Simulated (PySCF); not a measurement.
# FH5P2Si2: core binding energies at several levels of theory, part 2 of 4

PySCF 2.14.0. Atoms count from 0.

### 4 Core holes by ΔSCF: PBE0, X2C

What the job is given:

```
{"job": {"kind": "xps", "xc": "PBE0"}, "charge": 0, "multiplicity": 1}
F      0.173758    -2.676257    -0.526601
Si     0.158552    -1.250285     0.254809
P     -1.711658    -0.032613    -0.137199
Si    -0.080659     1.565633    -0.009320
P      1.683976     0.216563    -0.527129
H      0.301319    -1.543383     1.709206
H     -1.472141    -0.130679    -1.548330
H     -0.281006     2.672222    -0.988547
H     -0.010068     2.123752     1.372907
H      2.459467     0.354286     0.664110
```

With the program's defaults for keys left out, this is: delta-SCF UKS PBE0, pcX-2 on the ionised atom, pcseg-1 elsewhere, spin-free X2C.

What it wrote:

```text
ground state, core basis on atom 0 (F), 142 functions
  cycle   1  E = -1366.62880413  |g| = 5.68e-01
  cycle   2  E = -1366.53579767  |g| = 9.79e-01
  cycle   3  E = -1366.68659690  |g| = 5.31e-02
  cycle   4  E = -1366.68728878  |g| = 2.48e-02
  cycle   5  E = -1366.68749211  |g| = 4.45e-03
  cycle   6  E = -1366.68749851  |g| = 1.04e-03
  cycle   7  E = -1366.68749958  |g| = 2.16e-04
  E(ground) = -1366.68739415 Eh
hole in F 1s of atom 0
  cycle   1  E = -1340.36670279  |g| = 2.60e+00
  cycle   2  E = -1340.40499429  |g| = 2.03e+00
  cycle   3  E = -1341.24277885  |g| = 2.95e-01
  cycle   4  E = -1341.25953954  |g| = 1.87e-01
  cycle   5  E = -1341.28701395  |g| = 1.59e-02
  cycle   6  E = -1341.28716939  |g| = 6.00e-03
  cycle   7  E = -1341.28719741  |g| = 1.07e-03
  cycle   8  E = -1341.28719916  |g| = 4.96e-04
  E(ion) = -1341.28717893 Eh   <S^2> = 0.7552   hole on atom = 1.000   binding energy = 691.175 eV
ground state, core basis on atom 1 (Si), 153 functions
  cycle   1  E = -1366.70890333  |g| = 2.24e-01
  cycle   2  E = -1366.70749901  |g| = 1.28e-01
  cycle   3  E = -1366.70866194  |g| = 9.51e-02
  cycle   4  E = -1366.71015819  |g| = 5.94e-03
  cycle   5  E = -1366.71016310  |g| = 1.29e-03
  cycle   6  E = -1366.71016409  |g| = 1.14e-04
  E(ground) = -1366.70951577 Eh
hole in Si 1s of atom 1
  cycle   1  E = -1297.79028890  |g| = 4.39e+00
  cycle   2  E = -1297.63771866  |g| = 2.18e+00
  cycle   3  E = -1298.19579075  |g| = 9.81e-01
  cycle   4  E = -1298.81378543  |g| = 3.26e-01
  cycle   5  E = -1298.88254080  |g| = 7.31e-02
  cycle   6  E = -1298.88365332  |g| = 5.07e-02
  cycle   7  E = -1298.88468139  |g| = 5.99e-03
  cycle   8  E = -1298.88469848  |g| = 2.12e-03
  cycle   9  E = -1298.88470244  |g| = 4.89e-04
  E(ion) = -1298.88404021 Eh   <S^2> = 0.7522   hole on atom = 1.000   binding energy = 1845.625 eV
hole in Si 2p of atom 1
  cycle   1  E = -1362.40588435  |g| = 1.23e+00
  cycle   2  E = -1362.07790142  |g| = 1.24e+00
  cycle   3  E = -1362.66844088  |g| = 3.35e-01
  cycle   4  E = -1362.74478052  |g| = 8.19e-02
  cycle   5  E = -1362.74858755  |g| = 3.20e-02
  cycle   6  E = -1362.74909820  |g| = 6.18e-03
  cycle   7  E = -1362.74911336  |g| = 1.97e-03
  cycle   8  E = -1362.74911595  |g| = 7.33e-04
  cycle   9  E = -1362.74911624  |g| = 1.83e-04
  E(ion) = -1362.74844247 Eh   <S^2> = 0.7523   hole on atom = 1.002   binding energy = 107.786 eV
  2p3/2 = 107.542 eV   2p1/2 = 108.160 eV
ground state, core basis on atom 2 (P), 153 functions
  cycle   1  E = -1366.72923365  |g| = 2.41e-01
  cycle   2  E = -1366.72928567  |g| = 2.68e-02
  cycle   3  E = -1366.72924002  |g| = 2.68e-02
  cycle   4  E = -1366.72938347  |g| = 6.02e-03
  cycle   5  E = -1366.72938924  |g| = 1.00e-03
  cycle   6  E = -1366.72938932  |g| = 1.03e-04
  E(ground) = -1366.72935364 Eh
hole in P 1s of atom 2
  cycle   1  E = -1286.66009766  |g| = 4.76e+00
  cycle   2  E = -1286.71172775  |g| = 2.14e+00
  cycle   3  E = -1287.14267250  |g| = 9.85e-01
  cycle   4  E = -1287.75465482  |g| = 3.08e-01
  cycle   5  E = -1287.81887939  |g| = 8.19e-02
  cycle   6  E = -1287.82160451  |g| = 3.90e-02
  cycle   7  E = -1287.82215898  |g| = 1.17e-02
  cycle   8  E = -1287.82222465  |g| = 1.30e-03
  cycle   9  E = -1287.82222472  |g| = 5.84e-04
  cycle  10  E = -1287.82222625  |g| = 1.87e-04
  E(ion) = -1287.82218628 Eh   <S^2> = 0.7520   hole on atom = 1.000   binding energy = 2147.173 eV
hole in P 2p of atom 2
  cycle   1  E = -1361.33452280  |g| = 1.37e+00
  cycle   2  E = -1361.17159893  |g| = 1.18e+00
  cycle   3  E = -1361.67570630  |g| = 2.73e-01
  cycle   4  E = -1361.72618719  |g| = 1.01e-01
  cycle   5  E = -1361.73222392  |g| = 3.85e-02
  cycle   6  E = -1361.73294503  |g| = 7.87e-03
  cycle   7  E = -1361.73297170  |g| = 1.98e-03
  cycle   8  E = -1361.73297397  |g| = 6.57e-04
  cycle   9  E = -1361.73297486  |g| = 1.99e-04
  E(ion) = -1361.73293692 Eh   <S^2> = 0.7530   hole on atom = 1.002   binding energy = 135.959 eV
  2p3/2 = 135.709 eV   2p1/2 = 136.589 eV
ground state, core basis on atom 3 (Si), 153 functions
  cycle   1  E = -1366.69983249  |g| = 2.07e-01
  cycle   2  E = -1366.69985827  |g| = 2.39e-02
  cycle   3  E = -1366.69983255  |g| = 2.09e-02
  cycle   4  E = -1366.69994920  |g| = 3.44e-03
  cycle   5  E = -1366.69995098  |g| = 7.00e-04
  cycle   6  E = -1366.69995094  |g| = 7.65e-05
  E(ground) = -1366.70002737 Eh
hole in Si 1s of atom 3
  cycle   1  E = -1297.80758999  |g| = 4.39e+00
  cycle   2  E = -1297.88470320  |g| = 2.07e+00
  cycle   3  E = -1298.39359821  |g| = 8.44e-01
  cycle   4  E = -1298.83897893  |g| = 3.15e-01
  cycle   5  E = -1298.90873655  |g| = 6.27e-02
  cycle   6  E = -1298.90947019  |g| = 4.38e-02
  cycle   7  E = -1298.91013389  |g| = 3.74e-03
  cycle   8  E = -1298.91014339  |g| = 1.12e-03
  cycle   9  E = -1298.91014400  |g| = 3.58e-04
  E(ion) = -1298.91023804 Eh   <S^2> = 0.7523   hole on atom = 1.000   binding energy = 1844.654 eV
hole in Si 2p of atom 3
  cycle   1  E = -1362.42049700  |g| = 1.23e+00
  cycle   2  E = -1362.21067819  |g| = 1.14e+00
  cycle   3  E = -1362.70682570  |g| = 2.87e-01
  cycle   4  E = -1362.76558458  |g| = 8.20e-02
  cycle   5  E = -1362.76957553  |g| = 3.35e-02
  cycle   6  E = -1362.76999197  |g| = 4.61e-03
  cycle   7  E = -1362.77000339  |g| = 1.31e-03
  cycle   8  E = -1362.77000388  |g| = 6.00e-04
  cycle   9  E = -1362.77000364  |g| = 1.95e-04
  E(ion) = -1362.77010140 Eh   <S^2> = 0.7529   hole on atom = 1.002   binding energy = 106.939 eV
  2p3/2 = 106.757 eV   2p1/2 = 107.374 eV
```

It took 93 s on 1 thread of Arm Neoverse N1, shared host; peak memory 0.6 GiB.

Binding energies by hole, beside the orbital energy of the ground state; the difference holds orbital relaxation and, for a density functional, its self-interaction error:

| hole | stands for | environment | ΔSCF (eV; 2p as the shell's mean) | −ε (eV) | ⟨S²⟩ |
| --- | --- | --- | --- | --- | --- |
| F1s on F0 | F0 | fluorine bonded to Si | 691.18 | 674.4 | 0.755 |
| Si1s on Si1 | Si1 | silicon bonded to F, 2 P, H, in a 4-membered ring | 1845.63 | 1808.4 | 0.752 |
| Si2p on Si1 | Si1 | silicon bonded to F, 2 P, H, in a 4-membered ring | 107.75 | 101.1 | 0.752 |
| P1s on P2 | P2, P4 | phosphorus bonded to 2 Si, H, in a 4-membered ring | 2147.17 | 2106.6 | 0.752 |
| P2p on P2 | P2, P4 | phosphorus bonded to 2 Si, H, in a 4-membered ring | 136.00 | 129.1 | 0.753 |
| Si1s on Si3 | Si3 | silicon bonded to 2 P, 2 H, in a 4-membered ring | 1844.65 | 1807.6 | 0.752 |
| Si2p on Si3 | Si3 | silicon bonded to 2 P, 2 H, in a 4-membered ring | 106.96 | 100.5 | 0.753 |

Each hole run stands for the others of its class of like atoms.

With the spin-orbit splitting: Si1 2p3/2 107.54, 2p1/2 108.16 eV; P2 2p3/2 135.71, 2p1/2 136.59 eV; Si3 2p3/2 106.76, 2p1/2 107.37 eV. The table gives each 2p level as the mean over the whole 2p shell (two parts 2p3/2, one part 2p1/2), which differs a little from the single hole in the log.

### 5 Core-electron binding energies: PBE, X2C

The job, as its differences from that of step 4:

```diff
@@ -1,2 +1,2 @@
-{"job": {"kind": "xps", "xc": "PBE0"}, "charge": 0, "multiplicity": 1}
+{"job": {"kind": "xps", "xc": "PBE"}, "charge": 0, "multiplicity": 1}
 F      0.173758    -2.676257    -0.526601
```

With the program's defaults for keys left out, this is: delta-SCF UKS PBE, pcX-2 on the ionised atom, pcseg-1 elsewhere, spin-free X2C.

What it wrote:

```text
ground state, core basis on atom 0 (F), 142 functions
  cycle   1  E = -1366.51752781  |g| = 6.13e-01
  cycle   2  E = -1366.22221817  |g| = 1.49e+00
  cycle   3  E = -1366.57973372  |g| = 1.15e-01
  cycle   4  E = -1366.58304943  |g| = 5.88e-02
  cycle   5  E = -1366.58417741  |g| = 1.49e-02
  cycle   6  E = -1366.58425070  |g| = 4.89e-03
  cycle   7  E = -1366.58425991  |g| = 1.03e-03
  cycle   8  E = -1366.58425651  |g| = 2.12e-04
  E(ground) = -1366.58409469 Eh
hole in F 1s of atom 0
  cycle   1  E = -1340.26763858  |g| = 2.62e+00
  cycle   2  E = -1339.62570701  |g| = 2.47e+00
  cycle   3  E = -1340.96212866  |g| = 5.73e-01
  cycle   4  E = -1340.94693724  |g| = 5.51e-01
  cycle   5  E = -1341.19147388  |g| = 5.15e-02
  cycle   6  E = -1341.19182071  |g| = 4.41e-02
  cycle   7  E = -1341.19339837  |g| = 8.67e-03
  cycle   8  E = -1341.19345458  |g| = 3.01e-03
  cycle   9  E = -1341.19346255  |g| = 3.91e-04
  E(ion) = -1341.19341052 Eh   <S^2> = 0.7542   hole on atom = 1.000   binding energy = 690.916 eV
ground state, core basis on atom 1 (Si), 153 functions
  cycle   1  E = -1366.60607904  |g| = 2.80e-01
  cycle   2  E = -1366.60239568  |g| = 1.73e-01
  cycle   3  E = -1366.60139510  |g| = 1.86e-01
  cycle   4  E = -1366.60738344  |g| = 1.62e-02
  cycle   5  E = -1366.60742455  |g| = 5.32e-03
  cycle   6  E = -1366.60743428  |g| = 5.15e-04
  cycle   7  E = -1366.60743440  |g| = 2.23e-04
  E(ground) = -1366.60662249 Eh
hole in Si 1s of atom 1
  cycle   1  E = -1297.72471554  |g| = 4.42e+00
  cycle   2  E = -1296.14594596  |g| = 2.87e+00
  cycle   3  E = -1296.79379994  |g| = 1.53e+00
  cycle   4  E = -1298.54008396  |g| = 6.13e-01
  cycle   5  E = -1298.79006056  |g| = 2.69e-01
  cycle   6  E = -1298.81017407  |g| = 2.07e-01
  cycle   7  E = -1298.82742891  |g| = 3.58e-02
  cycle   8  E = -1298.82809662  |g| = 1.65e-02
  cycle   9  E = -1298.82828558  |g| = 3.33e-03
  cycle  10  E = -1298.82829184  |g| = 1.11e-03
  cycle  11  E = -1298.82829354  |g| = 1.93e-04
  E(ion) = -1298.82745659 Eh   <S^2> = 0.7516   hole on atom = 1.000   binding energy = 1844.365 eV
hole in Si 2p of atom 1
  cycle   1  E = -1362.31567590  |g| = 1.24e+00
  cycle   2  E = -1361.07971259  |g| = 1.80e+00
  cycle   3  E = -1362.42922526  |g| = 5.32e-01
  cycle   4  E = -1362.62849512  |g| = 2.09e-01
  cycle   5  E = -1362.65433729  |g| = 1.20e-01
  cycle   6  E = -1362.66157083  |g| = 2.69e-02
  cycle   7  E = -1362.66184562  |g| = 1.00e-02
  cycle   8  E = -1362.66190076  |g| = 4.31e-03
  cycle   9  E = -1362.66191122  |g| = 9.88e-04
  cycle  10  E = -1362.66191170  |g| = 1.40e-04
  E(ion) = -1362.66106160 Eh   <S^2> = 0.7515   hole on atom = 1.002   binding energy = 107.364 eV
  2p3/2 = 107.111 eV   2p1/2 = 107.737 eV
ground state, core basis on atom 2 (P), 153 functions
  cycle   1  E = -1366.62686485  |g| = 3.09e-01
  cycle   2  E = -1366.62672852  |g| = 4.87e-02
  cycle   3  E = -1366.62602270  |g| = 6.81e-02
  cycle   4  E = -1366.62714112  |g| = 1.41e-02
  cycle   5  E = -1366.62717372  |g| = 4.27e-03
  cycle   6  E = -1366.62717886  |g| = 5.49e-04
  cycle   7  E = -1366.62717931  |g| = 1.69e-04
  E(ground) = -1366.62715541 Eh
hole in P 1s of atom 2
  cycle   1  E = -1286.59593104  |g| = 4.79e+00
  cycle   2  E = -1284.39276186  |g| = 2.91e+00
  cycle   3  E = -1275.86452962  |g| = 2.87e+00
  cycle   4  E = -1287.67007573  |g| = 3.27e-01
  cycle   5  E = -1287.66716434  |g| = 3.80e-01
  cycle   6  E = -1287.76089534  |g| = 1.15e-01
  cycle   7  E = -1287.76570455  |g| = 4.45e-02
  cycle   8  E = -1287.76648216  |g| = 1.37e-02
  cycle   9  E = -1287.76658279  |g| = 3.79e-03
  cycle  10  E = -1287.76659153  |g| = 7.90e-04
  cycle  11  E = -1287.76659418  |g| = 2.30e-04
  E(ion) = -1287.76658042 Eh   <S^2> = 0.7515   hole on atom = 1.000   binding energy = 2145.906 eV
hole in P 2p of atom 2
  cycle   1  E = -1361.24372837  |g| = 1.38e+00
  cycle   2  E = -1359.16481276  |g| = 2.00e+00
  cycle   3  E = -1361.14209294  |g| = 7.62e-01
  cycle   4  E = -1361.62825863  |g| = 1.64e-01
  cycle   5  E = -1361.63816360  |g| = 9.38e-02
  cycle   6  E = -1361.64445094  |g| = 2.68e-02
  cycle   7  E = -1361.64479501  |g| = 1.09e-02
  cycle   8  E = -1361.64484624  |g| = 4.44e-03
  cycle   9  E = -1361.64485353  |g| = 1.35e-03
  cycle  10  E = -1361.64485640  |g| = 2.51e-04
  E(ion) = -1361.64484302 Eh   <S^2> = 0.7518   hole on atom = 1.002   binding energy = 135.576 eV
  2p3/2 = 135.331 eV   2p1/2 = 136.221 eV
ground state, core basis on atom 3 (Si), 153 functions
  cycle   1  E = -1366.59742198  |g| = 2.66e-01
  cycle   2  E = -1366.59732231  |g| = 4.12e-02
  cycle   3  E = -1366.59687784  |g| = 4.92e-02
  cycle   4  E = -1366.59756896  |g| = 1.20e-02
  cycle   5  E = -1366.59761554  |g| = 2.88e-03
  cycle   6  E = -1366.59761718  |g| = 3.76e-04
  E(ground) = -1366.59776176 Eh
hole in Si 1s of atom 3
  cycle   1  E = -1297.74000154  |g| = 4.42e+00
  cycle   2  E = -1296.75694825  |g| = 2.68e+00
  cycle   3  E = -1297.27524390  |g| = 1.35e+00
  cycle   4  E = -1298.56221586  |g| = 6.47e-01
  cycle   5  E = -1298.82398383  |g| = 2.69e-01
  cycle   6  E = -1298.84055537  |g| = 1.66e-01
  cycle   7  E = -1298.85023944  |g| = 2.34e-02
  cycle   8  E = -1298.85068433  |g| = 5.89e-03
  cycle   9  E = -1298.85070803  |g| = 2.36e-03
  cycle  10  E = -1298.85071037  |g| = 6.25e-04
  cycle  11  E = -1298.85071167  |g| = 1.68e-04
  E(ion) = -1298.85089006 Eh   <S^2> = 0.7517   hole on atom = 1.000   binding energy = 1843.486 eV
hole in Si 2p of atom 3
  cycle   1  E = -1362.32904228  |g| = 1.24e+00
  cycle   2  E = -1361.42377302  |g| = 1.63e+00
  cycle   3  E = -1362.48141263  |g| = 4.97e-01
  cycle   4  E = -1362.65498547  |g| = 1.99e-01
  cycle   5  E = -1362.67604949  |g| = 1.04e-01
  cycle   6  E = -1362.68056772  |g| = 1.82e-02
  cycle   7  E = -1362.68070917  |g| = 5.96e-03
  cycle   8  E = -1362.68073348  |g| = 2.24e-03
  cycle   9  E = -1362.68073611  |g| = 5.61e-04
  cycle  10  E = -1362.68073661  |g| = 1.34e-04
  E(ion) = -1362.68091546 Eh   <S^2> = 0.7518   hole on atom = 1.002   binding energy = 106.583 eV
  2p3/2 = 106.404 eV   2p1/2 = 107.029 eV
```

Wall time 42 s (1 thread of Arm Neoverse N1, shared host); peak memory 0.57 GiB.

The holes in one table. −ε is the ground-state orbital energy:

| hole | stands for | environment | ΔSCF (eV; 2p as the shell's mean) | −ε (eV) | ⟨S²⟩ |
| --- | --- | --- | --- | --- | --- |
| F1s on F0 | F0 | fluorine bonded to Si | 690.92 | 660.5 | 0.754 |
| Si1s on Si1 | Si1 | silicon bonded to F, 2 P, H, in a 4-membered ring | 1844.37 | 1785.1 | 0.752 |
| Si2p on Si1 | Si1 | silicon bonded to F, 2 P, H, in a 4-membered ring | 107.32 | 95.5 | 0.752 |
| P1s on P2 | P2, P4 | phosphorus bonded to 2 Si, H, in a 4-membered ring | 2145.91 | 2081.6 | 0.751 |
| P2p on P2 | P2, P4 | phosphorus bonded to 2 Si, H, in a 4-membered ring | 135.63 | 123.0 | 0.752 |
| Si1s on Si3 | Si3 | silicon bonded to 2 P, 2 H, in a 4-membered ring | 1843.49 | 1784.4 | 0.752 |
| Si2p on Si3 | Si3 | silicon bonded to 2 P, 2 H, in a 4-membered ring | 106.61 | 94.9 | 0.752 |

Each hole run stands for the others of its class of like atoms.

With the spin-orbit splitting: Si1 2p3/2 107.11, 2p1/2 107.74 eV; P2 2p3/2 135.33, 2p1/2 136.22 eV; Si3 2p3/2 106.40, 2p1/2 107.03 eV. The table gives each 2p level as the mean over the whole 2p shell (two parts 2p3/2, one part 2p1/2), which differs a little from the single hole in the log.

### 6 Core-electron binding energies: HF, X2C

The job, as its differences from that of step 5:

```diff
@@ -1,2 +1,2 @@
-{"job": {"kind": "xps", "xc": "PBE"}, "charge": 0, "multiplicity": 1}
+{"job": {"kind": "xps", "xc": "HF"}, "charge": 0, "multiplicity": 1}
 F      0.173758    -2.676257    -0.526601
```

Level: delta-SCF UKS HF, pcX-2 on the ionised atom, pcseg-1 elsewhere, spin-free X2C.

What it wrote:

```text
ground state, core basis on atom 0 (F), 142 functions
  cycle   1  E = -1364.28134794  |g| = 5.75e-01
  cycle   2  E = -1364.35683093  |g| = 3.65e-01
  cycle   3  E = -1364.37993230  |g| = 5.74e-02
  cycle   4  E = -1364.38162833  |g| = 1.67e-02
  cycle   5  E = -1364.38180155  |g| = 4.48e-03
  cycle   6  E = -1364.38181647  |g| = 1.14e-03
  cycle   7  E = -1364.38181792  |g| = 2.82e-04
  E(ground) = -1364.38181792 Eh
hole in F 1s of atom 0
  cycle   1  E = -1338.07087323  |g| = 2.56e+00
  cycle   2  E = -1338.75037221  |g| = 1.17e+00
  cycle   3  E = -1338.97425334  |g| = 7.73e-02
  cycle   4  E = -1338.97585448  |g| = 1.66e-02
  cycle   5  E = -1338.97605129  |g| = 6.44e-03
  cycle   6  E = -1338.97608428  |g| = 1.79e-03
  cycle   7  E = -1338.97608739  |g| = 5.39e-04
  cycle   8  E = -1338.97608797  |g| = 2.71e-04
  E(ion) = -1338.97608797 Eh   <S^2> = 0.7609   hole on atom = 1.000   binding energy = 691.325 eV
ground state, core basis on atom 1 (Si), 153 functions
  cycle   1  E = -1364.40254463  |g| = 9.54e-02
  cycle   2  E = -1364.40313297  |g| = 4.26e-02
  cycle   3  E = -1364.40339232  |g| = 1.02e-02
  cycle   4  E = -1364.40341040  |g| = 8.34e-04
  cycle   5  E = -1364.40341085  |g| = 3.04e-04
  E(ground) = -1364.40341085 Eh
hole in Si 1s of atom 1
  cycle   1  E = -1295.39150267  |g| = 4.32e+00
  cycle   2  E = -1296.28389845  |g| = 1.08e+00
  cycle   3  E = -1296.44399657  |g| = 1.80e-01
  cycle   4  E = -1296.45853274  |g| = 5.84e-02
  cycle   5  E = -1296.46015136  |g| = 1.25e-02
  cycle   6  E = -1296.46028607  |g| = 5.03e-03
  cycle   7  E = -1296.46033622  |g| = 2.02e-03
  cycle   8  E = -1296.46034929  |g| = 1.06e-03
  cycle   9  E = -1296.46035383  |g| = 5.65e-04
  cycle  10  E = -1296.46035534  |g| = 2.39e-04
  E(ion) = -1296.46035534 Eh   <S^2> = 0.7561   hole on atom = 1.000   binding energy = 1848.825 eV
hole in Si 2p of atom 1
  cycle   1  E = -1360.10892105  |g| = 1.21e+00
  cycle   2  E = -1360.36791637  |g| = 4.92e-01
  cycle   3  E = -1360.44221263  |g| = 7.43e-02
  cycle   4  E = -1360.44522059  |g| = 2.62e-02
  cycle   5  E = -1360.44568373  |g| = 9.46e-03
  cycle   6  E = -1360.44578204  |g| = 4.32e-03
  cycle   7  E = -1360.44582322  |g| = 1.75e-03
  cycle   8  E = -1360.44583158  |g| = 8.00e-04
  cycle   9  E = -1360.44583382  |g| = 3.74e-04
  E(ion) = -1360.44583382 Eh   <S^2> = 0.7576   hole on atom = 1.002   binding energy = 107.691 eV
  2p3/2 = 107.473 eV   2p1/2 = 108.068 eV
ground state, core basis on atom 2 (P), 153 functions
  cycle   1  E = -1364.42142489  |g| = 8.39e-02
  cycle   2  E = -1364.42160930  |g| = 7.19e-03
  cycle   3  E = -1364.42162022  |g| = 2.64e-03
  cycle   4  E = -1364.42162208  |g| = 1.02e-03
  cycle   5  E = -1364.42162252  |g| = 3.24e-04
  E(ground) = -1364.42162252 Eh
hole in P 1s of atom 2
  cycle   1  E = -1284.25680255  |g| = 4.68e+00
  cycle   2  E = -1285.23738200  |g| = 1.11e+00
  cycle   3  E = -1285.38701357  |g| = 1.31e-01
  cycle   4  E = -1285.39307465  |g| = 2.74e-02
  cycle   5  E = -1285.39345710  |g| = 6.35e-03
  cycle   6  E = -1285.39349513  |g| = 3.38e-03
  cycle   7  E = -1285.39351111  |g| = 1.80e-03
  cycle   8  E = -1285.39352087  |g| = 9.19e-04
  cycle   9  E = -1285.39352395  |g| = 3.76e-04
  E(ion) = -1285.39352395 Eh   <S^2> = 0.7552   hole on atom = 1.000   binding energy = 2150.464 eV
hole in P 2p of atom 2
  cycle   1  E = -1359.04023429  |g| = 1.35e+00
  cycle   2  E = -1359.36879614  |g| = 5.04e-01
  cycle   3  E = -1359.43015744  |g| = 3.47e-02
  cycle   4  E = -1359.43105230  |g| = 1.58e-02
  cycle   5  E = -1359.43129760  |g| = 8.48e-03
  cycle   6  E = -1359.43158815  |g| = 9.87e-03
  cycle   7  E = -1359.43145772  |g| = 5.81e-03
  cycle   8  E = -1359.43145048  |g| = 2.54e-03
  cycle   9  E = -1359.43147056  |g| = 2.35e-03
  cycle  10  E = -1359.43146208  |g| = 7.74e-04
  cycle  11  E = -1359.43146352  |g| = 7.54e-04
  cycle  12  E = -1359.43146224  |g| = 3.14e-04
  E(ion) = -1359.43146224 Eh   <S^2> = 0.7675   hole on atom = 1.002   binding energy = 135.789 eV
  2p3/2 = 135.497 eV   2p1/2 = 136.348 eV
ground state, core basis on atom 3 (Si), 153 functions
  cycle   1  E = -1364.39260045  |g| = 7.22e-02
  cycle   2  E = -1364.39277314  |g| = 6.45e-03
  cycle   3  E = -1364.39278280  |g| = 1.77e-03
  cycle   4  E = -1364.39278420  |g| = 6.84e-04
  cycle   5  E = -1364.39278449  |g| = 1.63e-04
  E(ground) = -1364.39278449 Eh
hole in Si 1s of atom 3
  cycle   1  E = -1295.41301460  |g| = 4.32e+00
  cycle   2  E = -1296.32435883  |g| = 1.08e+00
  cycle   3  E = -1296.48061953  |g| = 1.45e-01
  cycle   4  E = -1296.49099460  |g| = 3.93e-02
  cycle   5  E = -1296.49198327  |g| = 7.72e-03
  cycle   6  E = -1296.49207560  |g| = 4.35e-03
  cycle   7  E = -1296.49210368  |g| = 2.30e-03
  cycle   8  E = -1296.49212189  |g| = 1.28e-03
  cycle   9  E = -1296.49212962  |g| = 6.61e-04
  cycle  10  E = -1296.49213183  |g| = 2.55e-04
  E(ion) = -1296.49213183 Eh   <S^2> = 0.7573   hole on atom = 1.000   binding energy = 1847.671 eV
hole in Si 2p of atom 3
  cycle   1  E = -1360.12644582  |g| = 1.21e+00
  cycle   2  E = -1360.40019672  |g| = 4.77e-01
  cycle   3  E = -1360.46836331  |g| = 5.18e-02
  cycle   4  E = -1360.47033544  |g| = 1.94e-02
  cycle   5  E = -1360.47069949  |g| = 7.39e-03
  cycle   6  E = -1360.47079509  |g| = 4.46e-03
  cycle   7  E = -1360.47083496  |g| = 2.13e-03
  cycle   8  E = -1360.47085004  |g| = 9.41e-04
  cycle   9  E = -1360.47085324  |g| = 4.03e-04
  E(ion) = -1360.47085324 Eh   <S^2> = 0.7617   hole on atom = 1.002   binding energy = 106.721 eV
  2p3/2 = 106.530 eV   2p1/2 = 107.124 eV
```

It took 63 s on 1 thread of Arm Neoverse N1, shared host; peak memory 0.51 GiB.

Binding energies by hole, beside the orbital energy of the ground state; the difference holds orbital relaxation and, for a density functional, its self-interaction error:

| hole | stands for | environment | ΔSCF (eV; 2p as the shell's mean) | −ε (eV) | ⟨S²⟩ |
| --- | --- | --- | --- | --- | --- |
| F1s on F0 | F0 | fluorine bonded to Si | 691.33 | 716.0 | 0.761 |
| Si1s on Si1 | Si1 | silicon bonded to F, 2 P, H, in a 4-membered ring | 1848.82 | 1877.9 | 0.756 |
| Si2p on Si1 | Si1 | silicon bonded to F, 2 P, H, in a 4-membered ring | 107.67 | 116.8 | 0.758 |
| P1s on P2 | P2, P4 | phosphorus bonded to 2 Si, H, in a 4-membered ring | 2150.46 | 2181.4 | 0.755 |
| P2p on P2 | P2, P4 | phosphorus bonded to 2 Si, H, in a 4-membered ring | 135.78 | 146.4 | 0.768 |
| Si1s on Si3 | Si3 | silicon bonded to 2 P, 2 H, in a 4-membered ring | 1847.67 | 1877.0 | 0.757 |
| Si2p on Si3 | Si3 | silicon bonded to 2 P, 2 H, in a 4-membered ring | 106.73 | 116.1 | 0.762 |

Each hole run stands for the others of its class of like atoms.

With the spin-orbit splitting: Si1 2p3/2 107.47, 2p1/2 108.07 eV; P2 2p3/2 135.50, 2p1/2 136.35 eV; Si3 2p3/2 106.53, 2p1/2 107.12 eV. The table gives each 2p level as the mean over the whole 2p shell (two parts 2p3/2, one part 2p1/2), which differs a little from the single hole in the log.

(Continued in part 3 of 4.)
